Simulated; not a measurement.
**BaN: one candidate of a structure search**

The task: take a trial cell of BaN to zero force and stress.

Program: an electronic-structure code. Level of theory: DFT PBE, scalar-relativistic, plane waves, PAW. These are calculated values, not measurements.

## (1) Starting point

The structure is hexagonal, space group P6/mmm (No. 191). Conventional cell: a = 3.743 Å, b = 3.743 Å, c = 4.155 Å, α = 90.00°, β = 90.00°, γ = 120.00°. Ba (site symmetry 6/mmm) is surrounded by 2 N at 2.08 Å. Around N (site symmetry 6/mmm) lie 2 Ba at 2.08 Å.

As a file:

```cif
data_structure
_symmetry_space_group_name_H-M 'P6/mmm'
_symmetry_Int_Tables_number 191
_cell_length_a 3.7433
_cell_length_b 3.7433
_cell_length_c 4.1554
_cell_angle_alpha 90.000
_cell_angle_beta 90.000
_cell_angle_gamma 120.000
_cell_volume 50.43
loop_
_atom_site_label
_atom_site_type_symbol
_atom_site_symmetry_multiplicity
_atom_site_Wyckoff_symbol
_atom_site_fract_x
_atom_site_fract_y
_atom_site_fract_z
_atom_site_occupancy
Ba1 Ba 1 b 0.00000 0.00000 0.50000 1
N1 N 1 a 0.00000 0.00000 0.00000 1
```

Recipe of the guess: random cell by space group and Wyckoff sites (P6/mmm, No. 191). Its size is a rough estimate.

## (2) A first look at the guess

File input.yaml:

```yaml
crystal:
  lattice:
    - [3.74326106, 0.0, 0.0]
    - [-1.87163053, 3.24175917, 0.0]
    - [0.0, 0.0, 4.15544195]
  atoms:
    - { symbol: Ba, position: [0.0, 0.0, 0.5] }
    - { symbol: "N", position: [0.0, 0.0, 0.0] }
basis:
  ecutwfc: 420
kpoints:
  mp_grid: { grid: [6, 6, 4] }
hamiltonian:
  xc: pbe
scf:
  occupations: { method: gaussian, width: 0.1 }
  lower_state_search: "off"
output:
  forces: true
  stress: true
  eigenvalues: true
```

Launch:

```bash
> dft run input.yaml --threads 1 --pin off --max-ram 2560MiB --backend cpu --events-out ev --progress --plain --runs-dir out
```

Output (excerpt; [...] marks lines left out):

```text
[...]
SCF converged after 9 iterations
Free energy (F): -6330.685980 eV
[...]
E sigma→0 (E₀):  -6330.681251 eV
Entropy (-TS):   -0.009459 eV (-4.729 meV/atom)
Fermi energy:    8.057940 eV
[...]
--- Forces (eV/Å), atoms counted from 1 ---
  atom   1  Ba     0.00000000    -0.00000000     0.00000000
  atom   2  N      0.00000000    -0.00000000     0.00000000
[...]
--- Stress (GPa, compression-positive) ---
        8.152751      -0.000000      -0.000000
       -0.000000       8.152751      -0.000000
       -0.000000      -0.000000      10.928850
  P = ⅓ Tr σ = 9.0781 GPa (90.781 kbar)
--- Band table (eV; the first three rows and the last of 21) ---
  k-point 0: bands = ["-19.8580", "-6.2624", "-4.6378", "-4.2913", "-4.2913", "7.1568", "7.6764", "7.6764", "10.2680", "11.0668", "11.0668", "13.7254"]
[...]
```

Wall time 0.65 s (1 thread of AMD EPYC 9R45 (Zen 5), shared host); peak memory 0.34 GiB.

The probe gives pressure 9.1 GPa, largest force 0.00 eV/Å, gap on this mesh none (metal). A cheap, loose relaxation comes first.

## (3) Spin check on a coarse mesh

Edit input.yaml of step 2 so:

```diff
@@ -7,3 +7,3 @@
     - { symbol: Ba, position: [0.0, 0.0, 0.5] }
-    - { symbol: "N", position: [0.0, 0.0, 0.0] }
+    - { symbol: "N", position: [0.0, 0.0, 0.0], spin: 1.0 }
 basis:
@@ -21 +21,4 @@
   eigenvalues: true
+  populations: true
+magnetization:
+  spin_polarized: true
```

Launch:

```bash
> dft run input.yaml --threads 1 --pin off --max-ram 2560MiB --backend cpu --events-out ev --progress --plain --runs-dir out
```

Output (excerpt; [...] marks lines left out):

```text
[...]
SCF converged after 28 iterations
Magnetization: -0.0009 μB (7.4996 up, 7.5004 down)
Absolute magnetization: 0.0009 μB (∫|ρ↑−ρ↓|, with the PAW one-centre terms)
Spin contamination: 0.0000 ħ² per cell (⟨S²⟩ above its minimum at these occupations)
Per-site moments (μB) at R_I (Å): [(-0.00012789981755270967, 0.8570599021875002), (-0.0004728326509145583, 0.8570599021875002)]
Free energy (F): -6330.685980 eV
[...]
       -0.000000      -0.000000      10.929921
  P = ⅓ Tr σ = 9.0779 GPa (90.779 kbar)
--- Band table (eV; the first three rows and the last of 42) ---
  k-point 0 ↑: bands = ["-19.8578", "-6.2621", "-4.6373", "-4.2912", "-4.2912", "7.1570", "7.6767", "7.6767", "10.2687", "11.0669", "11.0669", "13.7256"]
[...]
--- Löwdin populations: 2 sites ---
  site symbol       q [e]    m [muB]
     0     Ba      7.9691    -0.0002
     1      N      6.4532    -0.0005
  spilling = 0.038507 (of n_electrons = 15.000000)
```

It took 2.5 s on 1 thread of AMD EPYC 9R45 (Zen 5), shared host; peak memory 0.35 GiB.

By site:

```tsv
atom	Löwdin electrons
Ba1	7.97
N2	6.45
```

The Löwdin counts miss 0.58 of the 15 electrons, which the atomic orbitals do not span, so they are no charges.

The same cell is solved with trial moments on N. The largest site moment that stays is 0.00 μB and the cell's total 0.00 μB. The workflow keeps spin only above 0.25 μB on a site, so the next run goes without spin.

## (4) A loose first relaxation

Edit input.yaml of step 3 so:

```diff
@@ -7,3 +7,3 @@
     - { symbol: Ba, position: [0.0, 0.0, 0.5] }
-    - { symbol: "N", position: [0.0, 0.0, 0.0], spin: 1.0 }
+    - { symbol: "N", position: [0.0, 0.0, 0.0] }
 basis:
@@ -21,4 +21,6 @@
   eigenvalues: true
-  populations: true
-magnetization:
-  spin_polarized: true
+relax:
+  adjacent_minimum: "off"
+  f_tol: 0.04
+  max_steps: 70
+  cell: { stress_tol: 0.4 }
```

Launch:

```bash
> dft run input.yaml --threads 1 --pin off --max-ram 2560MiB --backend cpu --events-out ev --progress --plain --runs-dir out
```

Output:

```text
Warning: RAYON_NUM_THREADS=1 ignored (pool sized by the plan → 1); use --threads N
Engine: dft, x86_64-unknown-linux-gnu
Pseudopotentials: kind: paw
Pseudopotential: Ba, paw, valence charge 10, recommended cutoff 420 eV (normal), Ba.paw
Pseudopotential: N, paw, valence charge 5, recommended cutoff 420 eV (normal), N.paw
Functional definition: PBE
  parameter kappa = 0.804
  parameter beta = 0.06672455060314922
  exchange = pbe_x(kappa = kappa, mu = beta*pi^2/3)
  correlation = pbe_c(beta = beta)
Crystal: 2 atoms, lattice volume = 50.425 Å³
Basis set: ecut = 420 eV, 997 PW (Γ), exchange–correlation on 54×54×60 points (8 copies of the dense FFT grid, shifted against one another)
Bands: 12, of which v1, the nominal top of the filled ones, is band 8 counted from 1 (7 counted from 0)
Symmetry: 24 space group operations
Space group: P6/mmm (ITA 191), of the structure as read, at distance tolerance 3.7e-5 Å
k-points: 21 of 144
Non-local potential: Ba, projectors of the file, l = 0: 3, l = 1: 2, l = 2: 2, l = 3: 2
Non-local potential: N, projectors of the file, l = 0: 2, l = 1: 2, l = 2: 1
PAW form: soft (Blöchl's): semilocal exchange-correlation on the pseudo side does not see the compensation charge
PAW one-centre angular grid: Ba, 194 points (default); XC on 64 Gauss nodes
PAW one-centre angular grid: N, 110 points (default); XC on 64 Gauss nodes
Initial density: superposition of atomic densities (neutral atoms: chi_scale 0, normalization atom), corrected by the library's trained network
Initial wavefunctions: pseudopotential atomic-orbital guess
Functional: x = pbe(κ = 0.804, μ = 0.2195149727645171), c = pbe(β = 0.06672455060314922)
SCF iter   1: F=—  HF=-6331.517173 eV  |F-HF|=—  |Δ(HF+E_count)|=         —  Δρ=6.17e-2  dr2=3.45e0  ethr=1.77e-3  ⟨swp⟩=8.7  Hψ=2213  notcnv=0
preconditioner: auto → LDOS  [metal: Δε(μ)=0.052 eV  Ē_g=12.483 eV  σ=0.100 eV  W_gap=0.29  n_scr=8 (ndim 8)  ℏωp=18.9 eV  f_vac=0.017  D(μ)=3.44/eV (n_scr^D=28)  β→1.0]
SCF iter   2: F=—  HF=-6330.735598 eV  |F-HF|=—  |Δ(HF+E_count)|=   7.82e-1  Δρ=4.53e-2  dr2=5.48e-1  ethr=1.77e-3  ⟨swp⟩=3.0  Hψ=719  notcnv=0  defer=6
SCF iter   3: F=—  HF=-6330.773965 eV  |F-HF|=—  |Δ(HF+E_count)|=   3.84e-2  Δρ=3.04e-2  dr2=5.52e-1  ethr=1.77e-3  ⟨swp⟩=3.7  Hψ=520  notcnv=0  defer=6
SCF iter   4: F=—  HF=-6330.684089 eV  |F-HF|=—  |Δ(HF+E_count)|=   8.99e-2  Δρ=7.08e-3  dr2=2.45e-2  ethr=1.77e-3  ⟨swp⟩=2.3  Hψ=433  notcnv=0  defer=6
SCF iter   5: F=—  HF=-6330.685259 eV  |F-HF|=—  |Δ(HF+E_count)|=   1.17e-3  Δρ=2.24e-3  dr2=9.88e-4  ethr=1.63e-4  ⟨swp⟩=2.1  Hψ=539  notcnv=0  defer=6
SCF iter   6: F=—  HF=-6330.685918 eV  |F-HF|=—  |Δ(HF+E_count)|=   6.60e-4  Δρ=3.97e-4  dr2=9.21e-5  ethr=6.59e-6  ⟨swp⟩=2.9  Hψ=437  notcnv=0  defer=6
SCF iter   7: F=—  HF=-6330.685977 eV  |F-HF|=—  |Δ(HF+E_count)|=   5.86e-5  Δρ=1.57e-4  dr2=1.68e-5  ethr=6.14e-7  ⟨swp⟩=2.1  Hψ=402  notcnv=0  defer=5
SCF iter   8: F=—  HF=-6330.685980 eV  |F-HF|=—  |Δ(HF+E_count)|=   3.26e-6  Δρ=2.93e-5  dr2=5.70e-7  ethr=1.12e-7  ⟨swp⟩=2.7  Hψ=369  notcnv=0  defer=5
SCF iter   9: F=-6330.685980 eV  HF=-6330.685980 eV  |F-HF|=1.00e-8  |Δ(HF+E_count)|=  1.85e-10  Δρ=4.68e-6  dr2=1.76e-8  ethr=6.67e-10  ⟨swp⟩=7.8  Hψ=1558  notcnv=0
SCF 1 converged in 9 iterations: F = -6330.685980 eV  dr2 = 1.76e-8
relax step   1: F+E_penalty+E_count = -6330.68598034 eV  Δ(F+E_penalty+E_count) = +0.000e0 eV  max|allowed force component| = 1.541e-33 eV/Å  Δτ_max = 0.0000 Å  P = +9.078 GPa  Ω = 50.425 Å³  (9 SCF iters, dr2 threshold 1.00e-7 eV, accepted)
Crystal: 2 atoms, lattice volume = 56.517 Å³
Basis set: ecut = 420 eV, 1131 PW (Γ), exchange–correlation on 54×54×60 points (8 copies of the dense FFT grid, shifted against one another)
Initial density: handed on by an earlier stage of this run
Initial wavefunctions: those handed on with the density
iter 1 solved again at ethr=3.13e-4 eV; its pass at ethr=3.10e-3 eV (dr2=4.69e-2 eV) is discarded
SCF iter   1: F=—  HF=-6330.959281 eV  |F-HF|=—  |Δ(HF+E_count)|=         —  Δρ=8.24e-3  dr2=4.82e-2  ethr=3.13e-4  ⟨swp⟩=1.2  Hψ=2591  notcnv=0
preconditioner: auto → none  [metal: Δε(μ)=0.105 eV  Ē_g=11.674 eV  σ=0.100 eV  W_gap=0.45  n_scr=8 (ndim 8)  ℏωp=17.8 eV  f_vac=0.006  D(μ)=2.94/eV (n_scr^D=22)]
SCF iter   2: F=—  HF=-6330.949936 eV  |F-HF|=—  |Δ(HF+E_count)|=   9.34e-3  Δρ=2.38e-3  dr2=2.79e-3  ethr=3.13e-4  ⟨swp⟩=3.2  Hψ=478  notcnv=0
SCF iter   3: F=—  HF=-6330.950817 eV  |F-HF|=—  |Δ(HF+E_count)|=   8.81e-4  Δρ=8.02e-4  dr2=4.83e-4  ethr=1.86e-5  ⟨swp⟩=2.5  Hψ=390  notcnv=0
SCF iter   4: F=—  HF=-6330.951052 eV  |F-HF|=—  |Δ(HF+E_count)|=   2.34e-4  Δρ=1.72e-4  dr2=1.57e-5  ethr=3.22e-6  ⟨swp⟩=2.2  Hψ=350  notcnv=0
SCF iter   5: F=—  HF=-6330.951058 eV  |F-HF|=—  |Δ(HF+E_count)|=   5.94e-6  Δρ=5.08e-5  dr2=7.76e-7  ethr=1.05e-7  ⟨swp⟩=2.2  Hψ=399  notcnv=0
SCF iter   6: F=-6330.951058 eV  HF=-6330.951058 eV  |F-HF|=2.57e-8  |Δ(HF+E_count)|=   4.05e-7  Δρ=8.89e-6  dr2=4.53e-8  ethr=1.33e-9  ⟨swp⟩=7.9  Hψ=1599  notcnv=0
SCF 2 converged in 6 iterations: F = -6330.951058 eV  dr2 = 4.53e-8
relax step   2: F+E_penalty+E_count = -6330.95105796 eV  Δ(F+E_penalty+E_count) = -2.651e-1 eV  max|allowed force component| = 1.027e-32 eV/Å  Δτ_max = 0.0000 Å  P = +5.697 GPa  Ω = 56.517 Å³  energy of the carried Pulay correction = -7.027e-3 eV  (6 SCF iters, dr2 threshold 2.00e-7 eV, accepted)
Crystal: 2 atoms, lattice volume = 62.901 Å³
Basis set: ecut = 420 eV, 1203 PW (Γ), exchange–correlation on 54×54×60 points (8 copies of the dense FFT grid, shifted against one another)
iter 1 solved again at ethr=9.74e-5 eV; its pass at ethr=3.10e-3 eV (dr2=1.46e-2 eV) is discarded
SCF iter   1: F=—  HF=-6331.121606 eV  |F-HF|=—  |Δ(HF+E_count)|=         —  Δρ=5.08e-3  dr2=1.54e-2  ethr=9.74e-5  ⟨swp⟩=1.7  Hψ=2671  notcnv=0
preconditioner: auto → LDOS  [metal: Δε(μ)=0.041 eV  Ē_g=11.485 eV  σ=0.100 eV  W_gap=0.23  n_scr=8 (ndim 8)  ℏωp=16.9 eV  f_vac=0.039  D(μ)=3.51/eV (n_scr^D=28)  β→1.0]
SCF iter   2: F=—  HF=-6331.122026 eV  |F-HF|=—  |Δ(HF+E_count)|=   4.20e-4  Δρ=1.05e-3  dr2=5.08e-4  ethr=9.74e-5  ⟨swp⟩=3.0  Hψ=504  notcnv=0
preconditioner: auto → none  [metal: Δε(μ)=0.040 eV  Ē_g=11.436 eV  σ=0.100 eV  W_gap=0.22  n_scr=8 (ndim 8)  ℏωp=16.9 eV  f_vac=0.007  D(μ)=3.49/eV (n_scr^D=28)  β→0.5]
SCF iter   3: F=—  HF=-6331.122723 eV  |F-HF|=—  |Δ(HF+E_count)|=   6.98e-4  Δρ=3.50e-4  dr2=6.24e-5  ethr=3.39e-6  ⟨swp⟩=2.1  Hψ=413  notcnv=0
SCF iter   4: F=—  HF=-6331.122811 eV  |F-HF|=—  |Δ(HF+E_count)|=   8.82e-5  Δρ=1.27e-4  dr2=1.47e-5  ethr=4.16e-7  ⟨swp⟩=2.2  Hψ=396  notcnv=0
iter 5 did not close the SCF: its close was put off for the readings that it lacked (scf_convergence_deferred on its scf_iter line)
SCF iter   5: F=-6331.122813 eV  HF=-6331.122813 eV  |F-HF|=1.91e-7  |Δ(HF+E_count)|=   1.81e-6  Δρ=1.51e-5  dr2=1.77e-7  ethr=9.78e-8  ⟨swp⟩=2.3  Hψ=371  notcnv=0
SCF iter   6: F=-6331.122813 eV  HF=-6331.122813 eV  |F-HF|=7.28e-10  |Δ(HF+E_count)|=   2.75e-7  Δρ=2.77e-6  dr2=6.99e-9  ethr=1.18e-9  ⟨swp⟩=6.3  Hψ=1819  notcnv=0
SCF 3 converged in 6 iterations: F = -6331.122813 eV  dr2 = 6.99e-9
relax step   3: F+E_penalty+E_count = -6331.12281334 eV  Δ(F+E_penalty+E_count) = -1.718e-1 eV  max|allowed force component| = 1.966e-33 eV/Å  Δτ_max = 0.0000 Å  P = +2.873 GPa  Ω = 62.901 Å³  energy of the carried Pulay correction = -1.368e-2 eV  (6 SCF iters, dr2 threshold 2.00e-7 eV, accepted)
[... from here on, the SCF cycles and remarks between the steps are left out ...]
relax step   4: F+E_penalty+E_count = -6331.20647669 eV  Δ(F+E_penalty+E_count) = -8.366e-2 eV  max|allowed force component| = 2.709e-32 eV/Å  Δτ_max = 0.0000 Å  P = +1.120 GPa  Ω = 69.074 Å³  energy of the carried Pulay correction = -1.970e-2 eV  (8 SCF iters, dr2 threshold 2.00e-7 eV, accepted)
relax step   5: F+E_penalty+E_count = -6331.21876282 eV  Δ(F+E_penalty+E_count) = -1.229e-2 eV  max|allowed force component| = 5.855e-32 eV/Å  Δτ_max = 0.0000 Å  P = -0.108 GPa  Ω = 73.400 Å³  energy of the carried Pulay correction = -2.358e-2 eV  (7 SCF iters, dr2 threshold 2.00e-7 eV, accepted)
relax step   6: F+E_penalty+E_count = -6331.37884276 eV  Δ(F+E_penalty+E_count) = -1.601e-1 eV  max|allowed force component| = 2.825e-33 eV/Å  Δτ_max = 0.0000 Å  P = +1.926 GPa  Ω = 73.400 Å³  stress off target by 2.57e0 GPa  SCF on the basis re-selected at this cell (its energy is not comparable with the rows above)  (8 SCF iters)
relax step   7: F+E_penalty+E_count = -6331.45594059 eV  Δ(F+E_penalty+E_count) = -7.710e-2 eV  max|allowed force component| = 2.054e-33 eV/Å  Δτ_max = 0.0000 Å  P = +1.381 GPa  Ω = 79.957 Å³  energy of the carried Pulay correction = -7.338e-3 eV  (8 SCF iters, dr2 threshold 2.00e-7 eV, accepted)
relax step   8: F+E_penalty+E_count = -6331.50171408 eV  Δ(F+E_penalty+E_count) = -4.577e-2 eV  max|allowed force component| = 4.109e-33 eV/Å  Δτ_max = 0.0000 Å  P = +0.600 GPa  Ω = 87.081 Å³  energy of the carried Pulay correction = -1.902e-2 eV  (8 SCF iters, dr2 threshold 2.00e-7 eV, accepted)
relax step   9: F+E_penalty+E_count = -6331.51592253 eV  Δ(F+E_penalty+E_count) = -1.421e-2 eV  max|allowed force component| = 2.958e-31 eV/Å  Δτ_max = 0.0000 Å  P = +0.179 GPa  Ω = 93.913 Å³  energy of the carried Pulay correction = -2.931e-2 eV  (8 SCF iters, dr2 threshold 2.00e-7 eV, accepted)
relax step  10: F+E_penalty+E_count = -6331.57741410 eV  Δ(F+E_penalty+E_count) = -6.149e-2 eV  max|allowed force component| = 4.109e-33 eV/Å  Δτ_max = 0.0000 Å  P = +0.769 GPa  Ω = 93.913 Å³  stress off target by 9.62e-1 GPa  SCF on the basis re-selected at this cell (its energy is not comparable with the rows above)  (8 SCF iters)
relax step  11: F+E_penalty+E_count = -6331.60682879 eV  Δ(F+E_penalty+E_count) = -2.941e-2 eV  max|allowed force component| = 1.798e-33 eV/Å  Δτ_max = 0.0000 Å  P = +0.334 GPa  Ω = 101.687 Å³  energy of the carried Pulay correction = -6.606e-3 eV  (8 SCF iters, dr2 threshold 2.00e-7 eV, accepted)
relax step  12: F+E_penalty+E_count = -6331.62096233 eV  Δ(F+E_penalty+E_count) = -1.413e-2 eV  max|allowed force component| = 8.346e-34 eV/Å  Δτ_max = 0.0000 Å  P = +0.325 GPa  Ω = 108.852 Å³  energy of the carried Pulay correction = -1.596e-2 eV  (8 SCF iters, dr2 threshold 2.00e-7 eV, accepted)
relax step  13: F+E_penalty+E_count = -6331.61627606 eV  Δ(F+E_penalty+E_count) = +4.686e-3 eV  max|allowed force component| = 2.630e-31 eV/Å  Δτ_max = 0.0000 Å  P = -0.168 GPa  Ω = 117.135 Å³  energy of the carried Pulay correction = -2.609e-2 eV  (9 SCF iters, accepted)
Basis set: ecut = 420 eV, 2301 PW (Γ), exchange–correlation on 80×80×60 points (8 copies of the dense FFT grid, shifted against one another)
iter 1 solved again at ethr=3.63e-6 eV; its pass at ethr=3.10e-3 eV (dr2=5.44e-4 eV) is discarded
SCF iter   1: F=—  HF=-6331.662732 eV  |F-HF|=—  |Δ(HF+E_count)|=         —  Δρ=1.18e-3  dr2=5.18e-4  ethr=3.63e-6  ⟨swp⟩=2.3  Hψ=2577  notcnv=0
preconditioner: auto → LDOS  [metal: Δε(μ)=0.004 eV  Ē_g=10.933 eV  σ=0.100 eV  W_gap=0.02  n_scr=20 (ndim 8)  ℏωp=12.4 eV  f_vac=0.421  D(μ)=5.58/eV (n_scr^D=46)  β→1.0]
SCF iter   2: F=—  HF=-6331.663862 eV  |F-HF|=—  |Δ(HF+E_count)|=   1.13e-3  Δρ=4.79e-4  dr2=1.30e-4  ethr=3.45e-6  ⟨swp⟩=2.0  Hψ=438  notcnv=0
SCF iter   3: F=—  HF=-6331.664002 eV  |F-HF|=—  |Δ(HF+E_count)|=   1.39e-4  Δρ=1.59e-4  dr2=3.97e-5  ethr=8.65e-7  ⟨swp⟩=2.3  Hψ=361  notcnv=0
SCF iter   4: F=—  HF=-6331.663993 eV  |F-HF|=—  |Δ(HF+E_count)|=   8.70e-6  Δρ=1.21e-4  dr2=2.14e-5  ethr=2.65e-7  ⟨swp⟩=1.0  Hψ=252  notcnv=0
SCF iter   5: F=—  HF=-6331.663994 eV  |F-HF|=—  |Δ(HF+E_count)|=   1.27e-6  Δρ=7.25e-5  dr2=7.13e-6  ethr=1.43e-7  ⟨swp⟩=1.0  Hψ=253  notcnv=0
SCF iter   6: F=—  HF=-6331.663996 eV  |F-HF|=—  |Δ(HF+E_count)|=   2.03e-6  Δρ=1.02e-5  dr2=1.65e-7  ethr=4.75e-8  ⟨swp⟩=2.0  Hψ=309  notcnv=0
SCF iter   7: F=—  HF=-6331.663997 eV  |F-HF|=—  |Δ(HF+E_count)|=   9.40e-7  Δρ=1.63e-6  dr2=5.54e-9  ethr=1.10e-9  ⟨swp⟩=2.0  Hψ=330  notcnv=0
SCF iter   8: F=-6331.663997 eV  HF=-6331.663997 eV  |F-HF|=1.08e-10  |Δ(HF+E_count)|=   3.01e-9  Δρ=5.55e-7  dr2=4.97e-10  ethr=8.53e-12  ⟨swp⟩=5.2  Hψ=1100  notcnv=0
SCF 14 converged in 8 iterations: F = -6331.663997 eV  dr2 = 4.97e-10
relax step  14: F+E_penalty+E_count = -6331.66399733 eV  Δ(F+E_penalty+E_count) = -4.772e-2 eV  max|allowed force component| = 5.649e-33 eV/Å  Δτ_max = 0.0000 Å  P = +0.189 GPa  Ω = 117.135 Å³  stress off target by 3.95e-1 GPa  SCF on the basis re-selected at this cell (its energy is not comparable with the rows above)  (8 SCF iters)
basis re-selected at this cell: Δ(F+E_penalty+E_count) = -4.772e-2 eV, ΔP = +0.357 GPa vs the last step (what re-selecting the basis moved, of the pressure what is left beyond the Pulay correction that the steps carried, after the strain that the cell walked since its last selection, with what the two solves' SCF thresholds leave and, on support functions, any second-order correction that the steps lacked; it is no measure of the basis error at this ecutwfc). The dense FFT grid was sized anew with the basis: this SCF ran on 40×40×30 points, the steps before it on 36×36×30, so part of this shift can come from that change (see relax.cell in the input reference). This SCF's stress stands 3.95e-1 GPa from its target on what of the cell is left free (relax.cell.stress_tol is 4.00e-1 GPa) and its largest allowed force component is 5.65e-33 eV/Å (relax.f_tol is 4.00e-2 eV/Å): within both
SCF converged after 8 iterations
Free energy (F): -6331.663997 eV
Harris-Foulkes:  -6331.663997 eV  (|F-HF|=1.08e-10)
Internal energy: -6331.636085 eV  (E = F + TS)
E sigma→0 (E₀):  -6331.650041 eV
Entropy (-TS):   -0.027912 eV (-13.956 meV/atom)
Fermi energy:    1.816868 eV
--- Per-component energies (eV) ---
  E_band       = -130.900290
  E_kinetic    = 297.168111
  E_local      = -1047.839219  (includes V_loc(G=0)·N_el)
  E_nonlocal   = 104.592319
  E_hartree    = 390.367165
  E_xc         = -227.717529
  E_vxc        = -211.373905  (∫ρ·V_xc dr)
  E_paw        = -5352.724576  (= ΣΔE_a)
  E_vpaw       = -54.181397  (= ΣTr[D̂ρ^β])
  E_aug_tail   = 0.000084  (compensation charges beyond the density's cutoff)
  E_ewald      = -495.482441
  E_smearing   = -0.027912  (= −TS)
  E_closure    = -0.000000  (closes the sum)
  Σ components = -6331.663997   (vs F -6331.663997, Δ=0.00e0)
--- Forces (eV/Å), atoms counted from 1 ---
  atom   1  Ba    -0.00000000    -0.00000000     0.00000000
  atom   2  N      0.00000000    -0.00000000     0.00000000
  max |Σ_I F_I| component: 2.57e-32 eV/Å
--- Stress (GPa, compression-positive) ---
        0.394999       0.000000      -0.000000
        0.000000       0.394999      -0.000000
       -0.000000      -0.000000      -0.224243
  P = ⅓ Tr σ = 0.1886 GPa (1.886 kbar)
--- Band table (eV; the first three rows and the last of 21) ---
  k-point 0: bands = ["-25.5108", "-11.3428", "-10.8630", "-10.8630", "-10.0185", "1.5308", "1.5308", "1.8593", "3.8005", "4.6716", "4.6716", "6.5882"]
  k-point 1: bands = ["-25.4870", "-12.7785", "-10.8322", "-10.8322", "-7.6834", "0.9577", "0.9577", "1.7641", "2.3457", "4.8774", "4.8774", "6.3627"]
  k-point 2: bands = ["-25.4627", "-13.4638", "-10.8009", "-10.8009", "-5.5383", "-0.4718", "0.5073", "0.5073", "3.0165", "4.7213", "5.1298", "5.1298"]
  k-point 20: bands = ["-25.4612", "-13.4587", "-10.8286", "-10.8286", "-5.5364", "-0.4631", "0.3153", "0.3153", "4.7818", "4.7818", "5.9179", "6.9148"]
--- Relaxed structure (11 steps of the walk, 11 accepted, 3 SCFs on fresh bases) ---
  F+E_penalty+E_count = -6331.66399733 eV   max|allowed force component| = 5.649e-33 eV/Å   (the final SCF, on the basis selected at the relaxed cell)
  cell:  # Å, volume = 117.1348 Å³
    - [5.5057719604727655, 1.45702835713572e-32, -7.805509056084213e-34]
    - [-2.7528859802363828, 4.768138385213467, 3.266732075203139e-17]
    - [-2.888331792132177e-34, 4.187453413667939e-17, 4.461889705641354]
  atoms:
    - { symbol: Ba, position: [3.851859888774472e-34, 7.703719777548943e-34, 0.5] }
    - { symbol: N, position: [7.735680381779777e-38, 1.5471360763538228e-37, 0.0] }
```

Run time: 9.5 s. Hardware: 1 thread of AMD EPYC 9R45 (Zen 5), shared host; peak memory 0.42 GiB.

Relaxation path:

| step | E - E(step 1) (eV/cell) | largest force component (eV/Å) | pressure (GPa) | volume (Å³) |
| --- | --- | --- | --- | --- |
| 1 | 0.0000 | 0.0000 | 9.08 | 50.43 |
| 2 | -0.2651 | 0.0000 | 5.70 | 56.52 |
| 3 | -0.4368 | 0.0000 | 2.87 | 62.90 |
| 4 | -0.5205 | 0.0000 | 1.12 | 69.07 |
| 5 | -0.5328 | 0.0000 | -0.11 | 73.40 |
| 6 | -0.6929 | 0.0000 | 1.93 | 73.40 |
| 7 | -0.7700 | 0.0000 | 1.38 | 79.96 |
| 8 | -0.8157 | 0.0000 | 0.60 | 87.08 |
| 9 | -0.8299 | 0.0000 | 0.18 | 93.91 |
| 10 | -0.8914 | 0.0000 | 0.77 | 93.91 |
| 11 | -0.9208 | 0.0000 | 0.33 | 101.69 |
| 12 | -0.9350 | 0.0000 | 0.32 | 108.85 |
| 13 | -0.9303 | 0.0000 | -0.17 | 117.13 |
| 14 | -0.9780 | 0.0000 | 0.19 | 117.13 |

Step 1 is the start. Steps 6, 10, 14 each repeat the geometry before them on a plane-wave basis chosen anew, so the energy can jump there without any move. The walk judges its steps with a correction for the finite basis (Pulay term) that this column leaves out, so accepted steps can climb here and lower ones be refused.

|  | before | after | change |
| --- | --- | --- | --- |
| a (Å) | 3.743 | 5.506 | +47.1 % |
| b (Å) | 3.743 | 5.506 | +47.1 % |
| c (Å) | 4.155 | 4.462 | +7.4 % |
| volume (Å³/atom) | 25.21 | 58.57 | +132.3 % |
| shortest distance (Å) | 2.078 | 2.231 | +7.4 % |
| space group (0.01 Å) | P6/mmm | P6/mmm | same |

Forces and stress were held to the start's 24 operations: a distortion of lower symmetry was not tested.

[end of part 1 of 3]
